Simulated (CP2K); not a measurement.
# CH5BOSi (SMILES CB1O[SiH2]1): MNDO

Aim: the vertical singlet–triplet gap of CH5BOSi at MNDO, from 2 runs. 

Program for the calculation: CP2K 2026.2.

1 further run of the same task is left out (set aside as unsound or not needed).

### 1 Starting point

The species is CH5BOSi (9 atoms), meant as a singlet with charge 0. SMILES: `CB1O[SiH2]1`. The coordinates come from a GFN2-xTB relaxation.

Bond lengths: C1–B2 1.567 Å, B2–O3 1.323 Å, B2–Si4 1.888 Å, O3–Si4 1.798 Å, C1–H5 1.088 Å, C1–H6 1.089 Å, C1–H7 1.087 Å, Si4–H8 1.459 Å, Si4–H9 1.459 Å. Some angles: C1–B2–O3 135.6°, C1–B2–Si4 159.0°, O3–B2–Si4 65.4°, B2–O3–Si4 72.6°, B2–Si4–O3 42.0°, B2–C1–H5 111.5°, B2–C1–H6 109.6°, B2–C1–H7 113.1°, B2–Si4–H8 121.5°, B2–Si4–H9 121.6°.

### 2 A single-point energy at MNDO

run.inp

```
&FORCE_EVAL
  METHOD QS
  &DFT
    &QS
      METHOD MNDO
      EPS_DEFAULT 1.0E-10
      &SE
        &COULOMB
          CUTOFF [angstrom] 50
          RC_RANGE [angstrom] 0
        &END COULOMB
        &EXCHANGE
          CUTOFF [angstrom] 50
          RC_RANGE [angstrom] 0
        &END EXCHANGE
      &END SE
    &END QS
    &POISSON
      PERIODIC NONE
      POISSON_SOLVER ANALYTIC
    &END POISSON
    &SCF
      SCF_GUESS ATOMIC
      EPS_SCF 1.0E-07
      MAX_SCF 150
      ADDED_MOS 2
      &DIAGONALIZATION
        ALGORITHM STANDARD
      &END DIAGONALIZATION
      &MIXING
        METHOD DIRECT_P_MIXING
        ALPHA 0.4
      &END MIXING
    &END SCF
    &PRINT
      &MOMENTS
        PERIODIC F
        REFERENCE COM
        MAX_MOMENT 1
      &END MOMENTS
      &MO ON
        ENERGIES T
        OCCUPATION_NUMBERS T
        NDIGITS 6
        &EACH
          QS_SCF 0
        &END EACH
        ADD_LAST NUMERIC
      &END MO
      &HIRSHFELD OFF
      &END HIRSHFELD
    &END PRINT
  &END DFT
  &SUBSYS
    &CELL
      ABC 18.8 20.4 20.8
      PERIODIC NONE
    &END CELL
    &COORD
      C     -0.552450     0.897900    -1.230400
      B      0.082140     0.042080    -0.080790
      O      1.309650    -0.199920     0.350240
      Si     0.177730    -1.089170     1.427280
      H      0.131020     1.006140    -2.070480
      H     -0.769360     1.899900    -0.862830
      H     -1.486880     0.484920    -1.602890
      H      0.623440    -2.474280     1.315010
      H      0.484700    -0.567560     2.754870
    &END COORD
    &TOPOLOGY
      &CENTER_COORDINATES
      &END CENTER_COORDINATES
    &END TOPOLOGY
  &END SUBSYS
&END FORCE_EVAL

&GLOBAL
  PROJECT_NAME run
  RUN_TYPE ENERGY
  PRINT_LEVEL MEDIUM
&END GLOBAL
```

Command:

```
$ OMP_NUM_THREADS=1 cp2k.psmp -i run.inp -o run.out
```

Log, shortened:

```text
CP2K| version string:                                       CP2K version 2026.2
[...]
 GLOBAL| Method name                                                        CP2K
[...]
 GLOBAL| Run type                                                         ENERGY
[...]
                             - Atoms:                                          9
[...]
                             - Spherical basis functions:                     21
[...]
 Number of electrons:                                                         22
[...]
     1 P_Mix/Diag. 0.40E+00    0.0     0.77462002       -18.9538204413 -1.90E+01
[...]
    23 DIIS/Diag.  0.21E-07    0.0     0.00000003       -24.9614260591 -9.59E-14
  *** SCF run converged in    23 steps ***
  Core-core repulsion energy [eV]:                           1188.06371443587705
  Core Hamiltonian energy [eV]:                             -1049.78884500247023
  Two-electron integral energy [eV]:                        -1635.01963106766675
  Electronic energy [eV]:                                   -1867.29866053630394
  Total energy [eV]:                                         -679.23494610042667
  Atomic reference energy [eV]:                               676.93060293163262
  Heat of formation [kcal/mol]:                               -53.13942007530972
[...]
 SE_DIPOLE| Moment [Debye]          2.06631731       0.72545122      -0.87946664
 SE_DIPOLE| Derivative [a.u.]       0.00000000       0.00000000       0.00000000
 ENERGY| Total FORCE_EVAL ( QS ) energy [hartree]            -24.961426059070941
[...]
```

It took 0.22 s on 1 thread of Arm Neoverse V2, shared host.

### 3 The triplet, same level

Changes to run.inp since step 2:

```diff
@@ -1,4 +1,13 @@
+&GLOBAL
+  PROJECT run
+  RUN_TYPE ENERGY
+  PRINT_LEVEL MEDIUM
+&END GLOBAL
 &FORCE_EVAL
-  METHOD QS
+  METHOD QUICKSTEP
   &DFT
+    CHARGE 0
+    MULTIPLICITY 3
+    UKS T
+    ! Quickstep
     &QS
@@ -21,2 +30,3 @@
     &END POISSON
+    ! SCF settings
     &SCF
@@ -25,3 +35,3 @@
       MAX_SCF 150
-      ADDED_MOS 2
+      ADDED_MOS 4
       &DIAGONALIZATION
@@ -34,2 +44,3 @@
     &END SCF
+    ! extra output
     &PRINT
@@ -53,5 +64,7 @@
   &END DFT
+  ! structure
   &SUBSYS
+    ! box in angstrom
     &CELL
-      ABC 18.8 20.4 20.8
+      ABC [angstrom] 18.8 20.4 20.8
       PERIODIC NONE
@@ -75,7 +88 @@
 &END FORCE_EVAL
-
-&GLOBAL
-  PROJECT_NAME run
-  RUN_TYPE ENERGY
-  PRINT_LEVEL MEDIUM
-&END GLOBAL
```

Command:

```
$ OMP_NUM_THREADS=1 cp2k.psmp -i run.inp -o run.out
```

Log, shortened:

```text
CP2K| version string:                                       CP2K version 2026.2
[...]
 GLOBAL| Method name                                                        CP2K
[...]
 GLOBAL| Run type                                                         ENERGY
[...]
                             - Atoms:                                          9
[...]
                             - Spherical basis functions:                     21
[...]
 Number of electrons:                                                         12
[...]
     1 P_Mix/Diag. 0.40E+00    0.0     0.57562329       -18.9538204413 -1.90E+01
[...]
    27 DIIS/Diag.  0.67E-07    0.0     0.00000003       -24.8866004457 -2.74E-13
  *** SCF run converged in    27 steps ***
  Core-core repulsion energy [eV]:                           1188.06371443587705
  Core Hamiltonian energy [eV]:                             -1045.63062817698778
  Two-electron integral energy [eV]:                        -1639.26384774445796
  Electronic energy [eV]:                                   -1865.26255204921677
  Total energy [eV]:                                         -677.19883761333972
  Atomic reference energy [eV]:                               676.93060293163262
  Heat of formation [kcal/mol]:                                -6.18563919776607
[...]
 SE_DIPOLE| Moment [Debye]          1.17566682       0.52868583      -0.68702560
 SE_DIPOLE| Derivative [a.u.]       0.00000000       0.00000000       0.00000000
 ENERGY| Total FORCE_EVAL ( QS ) energy [hartree]            -24.886600445723960
[...]
```

It took 0.26 s on 1 thread of Arm Neoverse V2, shared host.

### 4 Outcome

At MNDO:

| quantity | value |
| --- | --- |
| singlet: total energy | -24.96143 Eh |
| singlet: dipole moment | 2.36 D |
| singlet: HOMO energy | -9.09 eV |
| singlet: LUMO energy | 0.42 eV |
| singlet: HOMO–LUMO gap | 9.51 eV |
| singlet: heat of formation | -53.1 kcal/mol |
| triplet: total energy | -24.88660 Eh |
| triplet: dipole moment | 1.46 D |
| triplet: HOMO energy (highest over α and β) | -7.17 eV |
| triplet: LUMO energy (lowest over α and β) | -1.64 eV |
| triplet: heat of formation | -6.2 kcal/mol |
| vertical energy of the triplet above the singlet | 2.036 eV |

In words: At this shape the triplet lies 2.04 eV (196 kJ/mol) above the singlet.
